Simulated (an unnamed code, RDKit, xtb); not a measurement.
**C6H14O2: which of the isomers drawn lies lowest?**

A sample of isomers of C6H14O2 is drawn. Aim: find which of them has the lowest free energy at 298.15 K, then its properties. The sample is small against all isomers, and the most stable one of this formula need not be in it.

Plan: many cheap relaxations first (GFN2-xTB), then density-functional screening, relaxation at PBE0-D3(BJ)/def2-SVP, vibrations (at GFN2-xTB) and a final energy. The numbers are computed, not measured.

**1. Possible bonding patterns**

Isomers were taken from a list of plausible structures; this is a sample, not all of them. That gives 14 candidates.

```csv
label,SMILES,spin
c032,CC(C)[C@](C)(O)CO,singlet
c065,CCOC(C)(C)CO,singlet
c152,CC(C)OCCCO,singlet
c244,CC[C@](C)(CO)OC,singlet
c464,OCCCCCCO,singlet
c477,CCOC(C)OCC,singlet
c519,CCO[C@H](C)COC,singlet
c521,CC[C@@H](CO)[C@H](C)O,singlet
c527,CC[C@H](C)OCCO,singlet
c625,CC(C)O[C@H](C)CO,singlet
c662,CC[C@@H](OC)[C@H](C)O,singlet
c737,CCOCCOCC,singlet
c933,CCOC[C@H](O)CC,singlet
c966,CCOCOC(C)C,singlet
```

Candidates are built by distance geometry, with a force field where one applies, in up to four conformers (letters a to d).

**2. Cheap relaxation of all starts**

All 55 starts are relaxed the same way. One of them, c519c (taken from a list of plausible isomers, embedded by distance geometry and MMFF94), in full:

Input file start.xyz:

```xyz
22
c519c
C     -3.127137    -0.357704     1.651655
C     -1.862724     0.458691     1.690263
C      0.258565     0.800259     0.618217
C      0.133798     2.222135     0.091064
C      1.227847    -0.009288    -0.343130
C      3.310978     0.127155     0.681928
O     -1.025490     0.119802     0.619616
O      2.532250     0.513444    -0.354428
H     -3.785300    -0.154911     2.458356
H     -2.804196    -1.440792     1.703806
H     -3.627337    -0.214234     0.678908
H     -2.102885     1.551450     1.648161
H     -1.333436     0.296306     2.632307
H      0.658036     0.787451     1.661299
H     -0.496458     2.804905     0.779835
H     -0.394288     2.236899    -0.834192
H      1.091511     2.708835     0.043966
H      0.802984     0.017707    -1.356287
H      1.216911    -1.054286    -0.066546
H      2.938994     0.499870     1.685751
H      4.309409     0.537392     0.548563
H      3.412133    -0.942192     0.750925
```

On the command line:

```
$ xtb start.xyz --gfn 2 --opt
```

What it wrote (excerpt; [...] marks lines left out):

```text
* xtb version 6.7.1
[...]
          :  # basis functions                  46          :
[...]
          :  # electrons                        50          :
[...]
          :  Hamiltonian                  GFN2-xTB          :
[...]
          :  net charge                          0          :
          :  unpaired electrons                  0          :
[...]
   *** convergence criteria satisfied after 10 iterations ***
[...]
   *** GEOMETRY OPTIMIZATION CONVERGED AFTER 16 ITERATIONS ***
[...]
   *** convergence criteria satisfied after 3 iterations ***
[...]
         ::                     SUMMARY                     ::
         :::::::::::::::::::::::::::::::::::::::::::::::::::::
         :: total energy             -28.106015676586 Eh    ::
         :: gradient norm              0.000823555933 Eh/a0 ::
         :: HOMO-LUMO gap             10.697973875075 eV    ::
         ::.................................................::
         :: SCC energy               -28.406836560894 Eh    ::
         :: -> isotropic ES            0.037912975277 Eh    ::
         :: -> anisotropic ES          0.005086129019 Eh    ::
         :: -> anisotropic XC          0.005748222654 Eh    ::
         :: -> dispersion             -0.012985695696 Eh    ::
         :: repulsion energy           0.300820884308 Eh    ::
         :: add. restraining           0.000000000000 Eh    ::
         :: total charge               0.000000000000 e     ::
         :::::::::::::::::::::::::::::::::::::::::::::::::::::
[...]
        25        2.0000           -0.3941301             -10.7248 (HOMO)
        26                         -0.0009868              -0.0269 (LUMO)
[...]
     #   Z          covCN         q      C6AA      α(0)
     1   6 C        3.751    -0.112    22.706     6.795
     2   6 C        3.693     0.093    19.209     6.271
     3   6 C        3.742     0.112    18.815     6.188
     4   6 C        3.752    -0.118    22.818     6.812
     5   6 C        3.701     0.071    19.539     6.321
     6   6 C        3.647     0.039    20.241     6.465
     7   8 O        1.702    -0.332    19.553     5.970
     8   8 O        1.701    -0.309    19.159     5.910
     9   1 H        0.925     0.044     2.400     2.423
    10   1 H        0.925     0.054     2.272     2.357
    11   1 H        0.925     0.055     2.254     2.348
    12   1 H        0.923     0.022     2.709     2.574
    13   1 H        0.923     0.014     2.821     2.627
    14   1 H        0.923     0.010     2.888     2.658
[...]
     #   Z sym  total        # sym  WBO       # sym  WBO       # sym  WBO
 ---------------------------------------------------------------------------
     1   6 C    3.993 --     2 C    1.015    10 H    0.986    11 H    0.986
                             9 H    0.986
     2   6 C    3.954 --     1 C    1.015     7 O    0.978    12 H    0.969
                            13 H    0.968
     3   6 C    3.954 --     4 C    1.000     7 O    0.975     5 C    0.972
                            14 H    0.956
     4   6 C    3.995 --     3 C    1.000    15 H    0.986    16 H    0.986
                            17 H    0.982
     5   6 C    3.953 --     8 O    0.994     3 C    0.972    18 H    0.967
                            19 H    0.965
     6   6 C    3.954 --     8 O    0.996    21 H    0.980    20 H    0.977
                            22 H    0.977
     7   8 O    2.066 --     2 C    0.978     3 C    0.975
[...]
molecular dipole:
                 x           y           z       tot (Debye)
 q only:       -0.119       0.065       0.521
   full:       -0.117       0.107       0.802       2.079
molecular quadrupole (traceless):
[...]
          | TOTAL ENERGY              -28.106015676586 Eh   |
          | GRADIENT NORM               0.000823555933 Eh/α |
          | HOMO-LUMO GAP              10.697973875075 eV   |
           -------------------------------------------------
[...]
```

**3. Distinct minima at GFN2-xTB**

55 of the 55 relaxations converged. 55 distinct structures remain, the lowest 22 here:

```csv
label,start,SMILES after,spin,energy (kcal/mol)
c966d,drawn,CCOCOC(C)C,singlet,0.0
c966b,drawn,CCOCOC(C)C,singlet,0.3
c966a,drawn,CCOCOC(C)C,singlet,0.4
c032a,drawn,CC(C)[C@](C)(O)CO,singlet,1.1
c032c,drawn,CC(C)[C@](C)(O)CO,singlet,1.3
c521a,drawn,CC[C@@H](CO)[C@H](C)O,singlet,2.4
c477c,drawn,CCOC(C)OCC,singlet,2.6
c032b,drawn,CC(C)[C@](C)(O)CO,singlet,2.7
c477b,drawn,CCOC(C)OCC,singlet,3.0
c477d,drawn,CCOC(C)OCC,singlet,3.1
c477a,drawn,CCOC(C)OCC,singlet,3.1
c065a,drawn,CCOC(C)(C)CO,singlet,3.2
c152c,drawn,CC(C)OCCCO,singlet,3.4
c065b,drawn,CCOC(C)(C)CO,singlet,3.6
c152a,drawn,CC(C)OCCCO,singlet,3.7
c966c,drawn,CCOCOC(C)C,singlet,3.8
c032d,drawn,CC(C)[C@](C)(O)CO,singlet,4.1
c933b,drawn,CCOC[C@H](O)CC,singlet,5.3
c933c,drawn,CCOC[C@H](O)CC,singlet,5.3
c662a,drawn,CC[C@@H](OC)[C@H](C)O,singlet,5.3
c244a,drawn,CC[C@](C)(CO)OC,singlet,5.4
c933d,drawn,CCOC[C@H](O)CC,singlet,5.5
```

**4. Single points on the low minima**

A choice of the minima (the low ones first, few conformers of a pattern, up to a cap) and the lowest that fell apart get a single point at r2SCAN-D4/def2-SVP on the tight-binding geometry, and one at HF/STO-3G for comparison. The lowest singlets are also tried as triplets at the same geometry (label ending in t). Within 60 kcal/mol but not screened, among others: c966a, c032b, c477d, c477a, c966c, c032d, c933d, c065d, c527a, c244b and 29 more. The first, c966d:

Input file input.yaml:

```yaml
crystal:
  periodic: [false, false, false]
  atoms:
    - symbol: C
      position_ang: [2.036825, -0.143803, -1.083853]
    - symbol: C
      position_ang: [1.302592, 0.593570, -2.198282]
    - symbol: C
      position_ang: [-0.880686, 0.853460, -1.283498]
    - symbol: C
      position_ang: [-0.610800, 1.265642, 1.046553]
    - symbol: C
      position_ang: [-1.945596, 1.879141, 1.471149]
    - symbol: C
      position_ang: [0.043547, 0.531188, 2.211649]
    - symbol: O
      position_ang: [0.283539, 1.467015, -1.742850]
    - symbol: O
      position_ang: [-0.793474, 0.311294, -0.003599]
    - symbol: H
      position_ang: [1.346972, -0.780270, -0.536295]
    - symbol: H
      position_ang: [2.825042, -0.757059, -1.512951]
    - symbol: H
      position_ang: [2.480152, 0.570300, -0.394011]
    - symbol: H
      position_ang: [0.868249, -0.132375, -2.901969]
    - symbol: H
      position_ang: [1.994036, 1.242286, -2.742999]
    - symbol: H
      position_ang: [-1.653443, 1.635263, -1.336273]
    - symbol: H
      position_ang: [-1.165517, 0.010571, -1.931607]
    - symbol: H
      position_ang: [0.059895, 2.056817, 0.682034]
    - symbol: H
      position_ang: [-1.787737, 2.570952, 2.294097]
    - symbol: H
      position_ang: [-2.624788, 1.092924, 1.791780]
    - symbol: H
      position_ang: [-2.405441, 2.422182, 0.648790]
    - symbol: H
      position_ang: [-0.604568, -0.275626, 2.543042]
    - symbol: H
      position_ang: [0.994980, 0.106151, 1.904701]
    - symbol: H
      position_ang: [0.211552, 1.217343, 3.037129]
basis:
  gaussian: {orbitals: def2-SVP}
hamiltonian: {xc: r2scan, dispersion: d4}
output: {orbitals: {seedname: orbitals}}
scf: {lower_state_search: "off"}
```

On the command line:

```
$ dft run input.yaml --threads 2 --pin off --max-ram 5220MiB --events-out events.jsonl --progress --plain --runs-dir runs
```

What it wrote (excerpt; [...] marks lines left out):

```text
Warning: RAYON_NUM_THREADS=2 ignored (pool sized by the plan → 2); use --threads N
Functional definition: r2SCAN
  name "r2SCAN"
[...]
2046 factors; their error is unknown
[...]
mean field -10530.37752710 eV, -386.9842363748 hartree, gradient 8.7e-6 eV, S^2 0.000000; 0 other end points of the search recorded, 0 dependent functions left out
reference -10530.37753994 eV, -386.9842368465 hartree; 33, 33 occupied and 149, 149 virtual orbitals, 2046 factors
Total energy: -10530.51176290 eV, -386.9891694494 hartree
Checks for a lower state left out: stability, starts, cluster_reference, orbital_swaps, neighbouring_geometries, increment
```

It took 2.5 s on 2 threads of Intel Xeon 6975P-C (Granite Rapids), shared host; peak memory 0.27 GiB.

Relative energies in kcal/mol, each column from its lowest structure that stays in one piece:

```csv
label,SMILES,spin,GFN2-xTB,HF/STO-3G,r2SCAN-D4/def2-SVP
c032c,CC(C)[C@](C)(O)CO,singlet,1.3,12.0,0.0
c032a,CC(C)[C@](C)(O)CO,singlet,1.1,11.8,0.7
c521a,CC[C@@H](CO)[C@H](C)O,singlet,2.4,12.3,3.8
c065a,CCOC(C)(C)CO,singlet,3.2,7.0,6.2
c065b,CCOC(C)(C)CO,singlet,3.6,8.2,6.6
c152a,CC(C)OCCCO,singlet,3.7,5.5,7.7
c152c,CC(C)OCCCO,singlet,3.4,6.9,7.8
c662a,CC[C@@H](OC)[C@H](C)O,singlet,5.3,8.9,8.8
c933b,CCOC[C@H](O)CC,singlet,5.3,6.7,8.8
c477c,CCOC(C)OCC,singlet,2.6,0.9,9.4
c933c,CCOC[C@H](O)CC,singlet,5.3,7.4,9.5
c966d,CCOCOC(C)C,singlet,0.0,0.8,9.6
c966b,CCOCOC(C)C,singlet,0.3,0.0,9.6
c477b,CCOC(C)OCC,singlet,3.0,0.8,9.7
c244a,CC[C@](C)(CO)OC,singlet,5.4,10.5,10.1
c244c,CC[C@](C)(CO)OC,singlet,5.5,11.1,10.2
c521at,CC[C@@H](CO)[C@H](C)O,triplet,–,–,158.7
c032ct,CC(C)[C@](C)(O)CO,triplet,–,–,163.8
```

**5. Refinement at PBE0-D3(BJ)/def2-SVP**

7 candidates are relaxed at PBE0-D3(BJ)/def2-SVP (chosen among the lowest in one piece, one conformer a pattern). The first, c032c:

Input file input.yaml:

```yaml
crystal:
  periodic: [false, false, false]
  atoms:
    - symbol: C
      position_ang: [-1.770475, -0.194924, 0.901660]
    - symbol: C
      position_ang: [-0.593783, 0.536790, 1.543761]
    - symbol: C
      position_ang: [-0.062391, -0.290878, 2.716642]
    - symbol: C
      position_ang: [0.523177, 0.910844, 0.536894]
    - symbol: C
      position_ang: [1.209039, -0.298083, -0.101575]
    - symbol: C
      position_ang: [-0.025341, 1.829167, -0.578372]
    - symbol: O
      position_ang: [1.495496, 1.723313, 1.195429]
    - symbol: O
      position_ang: [1.014990, 2.390313, -1.330112]
    - symbol: H
      position_ang: [-1.463602, -1.164049, 0.517320]
    - symbol: H
      position_ang: [-2.204012, 0.382353, 0.091036]
    - symbol: H
      position_ang: [-2.543023, -0.360454, 1.649071]
    - symbol: H
      position_ang: [-0.959341, 1.488873, 1.946970]
    - symbol: H
      position_ang: [-0.864267, -0.462019, 3.431220]
    - symbol: H
      position_ang: [0.739255, 0.226289, 3.239783]
    - symbol: H
      position_ang: [0.298768, -1.259740, 2.379924]
    - symbol: H
      position_ang: [0.480780, -0.940003, -0.586305]
    - symbol: H
      position_ang: [1.757251, -0.877045, 0.638513]
    - symbol: H
      position_ang: [1.909452, 0.056145, -0.855063]
    - symbol: H
      position_ang: [2.015488, 1.161599, 1.778459]
    - symbol: H
      position_ang: [-0.635201, 2.620513, -0.118707]
    - symbol: H
      position_ang: [-0.639397, 1.262623, -1.278427]
    - symbol: H
      position_ang: [1.657573, 2.726068, -0.689809]
basis:
  gaussian:
    orbitals: def2-SVP
hamiltonian:
  xc: pbe0
  dispersion: d3bj
relax:
  f_tol: 0.006
scf:
  lower_state_search: off
```

On the command line:

```
$ dft run input.yaml --threads 2 --pin off --max-ram 5220MiB --events-out events.jsonl --progress --plain --runs-dir runs
```

What it wrote:

```text
Warning: RAYON_NUM_THREADS=2 ignored (pool sized by the plan → 2); use --threads N
The last accepted step is kept in runs//last_step.txt (removed where the run ends without a failure and the disk answers)
Functional definition: PBE0
  name "PBE0"
  parameter a = 0.25
  parameter kappa = 0.804
  parameter beta = 0.06672455060314922
  exchange = (1 - a)*pbe_x(kappa = kappa, mu = beta*pi^2/3) + a*exact_x
  correlation = pbe_c(beta = beta)
these checks for a lower state are left out or cut short: stability, starts, cluster_reference, orbital_swaps, neighbouring_geometries, increment
2061 factors; integrals over basis functions are off by at most 2.8e-4 eV
mean field evaluation 1: about -10513.0243 eV, gradient 7.3e1 eV
mean field evaluation 2: about -10510.4137 eV, gradient 8.1e1 eV
mean field evaluation 4: about -10524.7983 eV, gradient 2.7e0 eV
mean field evaluation 8: about -10524.8666 eV, gradient 2.0e-1 eV
mean field evaluation 16: about -10524.8667 eV, gradient 1.2e-5 eV
mean field -10524.86673339 eV, -386.7817184413 hartree, gradient 2.9e-6 eV, S^2 0.000000; 0 other end points of the search recorded, 0 dependent functions left out
the calculation of the forces begins
reference -10524.86676284 eV, -386.7817195234 hartree; 33, 33 occupied and 149, 149 virtual orbitals, 2061 factors
relax step   1: F+E_penalty+E_count = -10525.34746513 eV  Δ(F+E_penalty+E_count) = +0.000e0 eV  max|allowed force component| = 8.294e-1 eV/Å  Δτ_max = 0.0000 Å  (16 SCF iters, accepted)
these checks for a lower state are left out or cut short: stability, starts, cluster_reference, orbital_swaps, neighbouring_geometries, increment
2061 factors; integrals over basis functions are off by at most 2.9e-4 eV
mean field -10524.91687859 eV, -386.7835612432 hartree, gradient 1.0e-6 eV, S^2 0.000000; 0 other end points of the search recorded, 0 dependent functions left out
the calculation of the forces begins
reference -10524.91690805 eV, -386.7835623259 hartree; 33, 33 occupied and 149, 149 virtual orbitals, 2061 factors
relax step   2: F+E_penalty+E_count = -10525.39679438 eV  Δ(F+E_penalty+E_count) = -4.933e-2 eV  max|allowed force component| = 3.449e-1 eV/Å  Δτ_max = 0.0402 Å  (19 SCF iters, accepted)
these checks for a lower state are left out or cut short: stability, starts, cluster_reference, orbital_swaps, neighbouring_geometries, increment
2061 factors; integrals over basis functions are off by at most 3.0e-4 eV
mean field evaluation 32: about -10524.9239 eV, gradient 9.1e-7 eV
mean field -10524.92394198 eV, -386.7838208182 hartree, gradient 9.4e-7 eV, S^2 0.000000; 0 other end points of the search recorded, 0 dependent functions left out
the calculation of the forces begins
reference -10524.92397142 eV, -386.7838219000 hartree; 33, 33 occupied and 149, 149 virtual orbitals, 2061 factors
relax step   3: F+E_penalty+E_count = -10525.40400629 eV  Δ(F+E_penalty+E_count) = -7.212e-3 eV  max|allowed force component| = 4.882e-2 eV/Å  Δτ_max = 0.0273 Å  (20 SCF iters, accepted)
[... 5 lines left out ...]
relax step   4: F+E_penalty+E_count = -10525.40526434 eV  Δ(F+E_penalty+E_count) = -1.258e-3 eV  max|allowed force component| = 4.921e-2 eV/Å  Δτ_max = 0.0229 Å  (20 SCF iters, accepted)
[... 5 lines left out ...]
relax step   5: F+E_penalty+E_count = -10525.40640551 eV  Δ(F+E_penalty+E_count) = -1.141e-3 eV  max|allowed force component| = 6.314e-2 eV/Å  Δτ_max = 0.0447 Å  (20 SCF iters, accepted)
[... 5 lines left out ...]
relax step   6: F+E_penalty+E_count = -10525.40255914 eV  Δ(F+E_penalty+E_count) = +3.846e-3 eV  max|allowed force component| = 2.426e-1 eV/Å  Δτ_max = 0.0595 Å  (19 SCF iters, rejected (line search))
[... 5 lines left out ...]
relax step   7: F+E_penalty+E_count = -10525.40699298 eV  Δ(F+E_penalty+E_count) = -5.875e-4 eV  max|allowed force component| = 1.194e-2 eV/Å  Δτ_max = 0.0297 Å  (19 SCF iters, accepted)
[... 6 lines left out ...]
relax step   8: F+E_penalty+E_count = -10525.40708488 eV  Δ(F+E_penalty+E_count) = -9.191e-5 eV  max|allowed force component| = 8.200e-3 eV/Å  Δτ_max = 0.0183 Å  (19 SCF iters, accepted)
these checks for a lower state are left out or cut short: stability, starts, cluster_reference, orbital_swaps, neighbouring_geometries, increment
2061 factors; integrals over basis functions are off by at most 2.9e-4 eV
mean field -10524.92678105 eV, -386.7839251521 hartree, gradient 1.6e-6 eV, S^2 0.000000; 0 other end points of the search recorded, 0 dependent functions left out
the calculation of the forces begins
reference -10524.92681050 eV, -386.7839262343 hartree; 33, 33 occupied and 149, 149 virtual orbitals, 2061 factors
relax step   9: F+E_penalty+E_count = -10525.40709839 eV  Δ(F+E_penalty+E_count) = -1.350e-5 eV  max|allowed force component| = 3.280e-3 eV/Å  Δτ_max = 0.0039 Å  (13 SCF iters, accepted)
Total energy: -10525.40712784 eV, -386.8015775708 hartree
Atom 0 at    -1.785332    -0.189228     0.884420 Å, force    -0.000548     0.000871    -0.000132 eV/Å
Atom 1 at    -0.602793     0.522730     1.533116 Å, force    -0.000412    -0.002727     0.000684 eV/Å
Atom 2 at    -0.070382    -0.279643     2.715316 Å, force     0.000700     0.001621    -0.000879 eV/Å
Atom 3 at     0.511984     0.906699     0.536801 Å, force    -0.001668     0.003280     0.000997 eV/Å
Atom 4 at     1.225279    -0.285842    -0.086370 Å, force    -0.001487     0.000971     0.000271 eV/Å
Atom 5 at    -0.024082     1.830623    -0.566630 Å, force     0.002966    -0.001901    -0.002996 eV/Å
Atom 6 at     1.465549     1.733531     1.206285 Å, force     0.001267    -0.001602     0.001683 eV/Å
Atom 7 at     1.021187     2.393998    -1.297029 Å, force    -0.000991     0.001748    -0.000566 eV/Å
Atom 8 at    -1.489534    -1.159197     0.453407 Å, force     0.000109     0.000132    -0.000117 eV/Å
Atom 9 at    -2.249750     0.407382     0.085883 Å, force    -0.000316    -0.000156    -0.000088 eV/Å
Atom 10 at    -2.565440    -0.392727     1.633837 Å, force    -0.000290    -0.000154     0.000002 eV/Å
Atom 11 at    -0.961033     1.489681     1.929380 Å, force     0.001038    -0.000037    -0.000597 eV/Å
Atom 12 at    -0.853534    -0.411132     3.477242 Å, force    -0.000579    -0.000137    -0.000039 eV/Å
Atom 13 at     0.772331     0.233333     3.202961 Å, force     0.001283    -0.000393     0.000583 eV/Å
Atom 14 at     0.262223    -1.285731     2.412959 Å, force     0.000119    -0.000363    -0.000130 eV/Å
Atom 15 at     0.517380    -0.974124    -0.569916 Å, force    -0.000222    -0.000544     0.000202 eV/Å
Atom 16 at     1.788545    -0.859829     0.666975 Å, force     0.000474    -0.000671     0.000690 eV/Å
Atom 17 at     1.925591     0.076883    -0.851937 Å, force     0.000259     0.000911    -0.000159 eV/Å
Atom 18 at     2.111048     1.167164     1.639773 Å, force    -0.000124     0.000629     0.000942 eV/Å
Atom 19 at    -0.659638     2.605353    -0.088956 Å, force    -0.000203    -0.000344     0.000759 eV/Å
Atom 20 at    -0.659085     1.264997    -1.264752 Å, force    -0.000047     0.000595    -0.000541 eV/Å
Atom 21 at     1.659922     2.672775    -0.624454 Å, force    -0.001329    -0.001730    -0.000569 eV/Å
Dipole moment:     0.012190    -0.367840     0.370605 e Å
Checks for a lower state left out: stability, starts, cluster_reference, orbital_swaps, neighbouring_geometries, increment
```

Wall time 41 s (2 threads of Intel Xeon 6975P-C (Granite Rapids), shared host); peak memory 0.61 GiB.

Energy change by step (eV): 0.0000, -0.0493, -0.0565, -0.0578, -0.0589, -0.0551, -0.0595, -0.0596, -0.0596.

After the run. Some bond lengths: C1–C2 1.525 Å, C2–C3 1.525 Å, C2–C4 1.544 Å, C4–C5 1.523 Å, C4–C6 1.536 Å, C4–O7 1.429 Å, C6–O8 1.394 Å, C1–H9 1.102 Å, C1–H10 1.100 Å, C1–H11 1.101 Å, C2–H12 1.105 Å, C3–H13 1.101 Å, C3–H14 1.101 Å, C3–H15 1.102 Å, C5–H16 1.099 Å, C5–H17 1.102 Å. Some angles: C1–C2–C3 110.8°, C1–C2–C4 113.7°, C3–C2–C4 112.3°, C2–C4–C5 114.1°, C2–C4–C6 111.2°, C2–C4–O7 108.9°, C5–C4–C6 109.9°, C5–C4–O7 109.4°, C6–C4–O7 102.8°, C4–C6–O8 111.0°.

(Continued in part 2 of 2.)
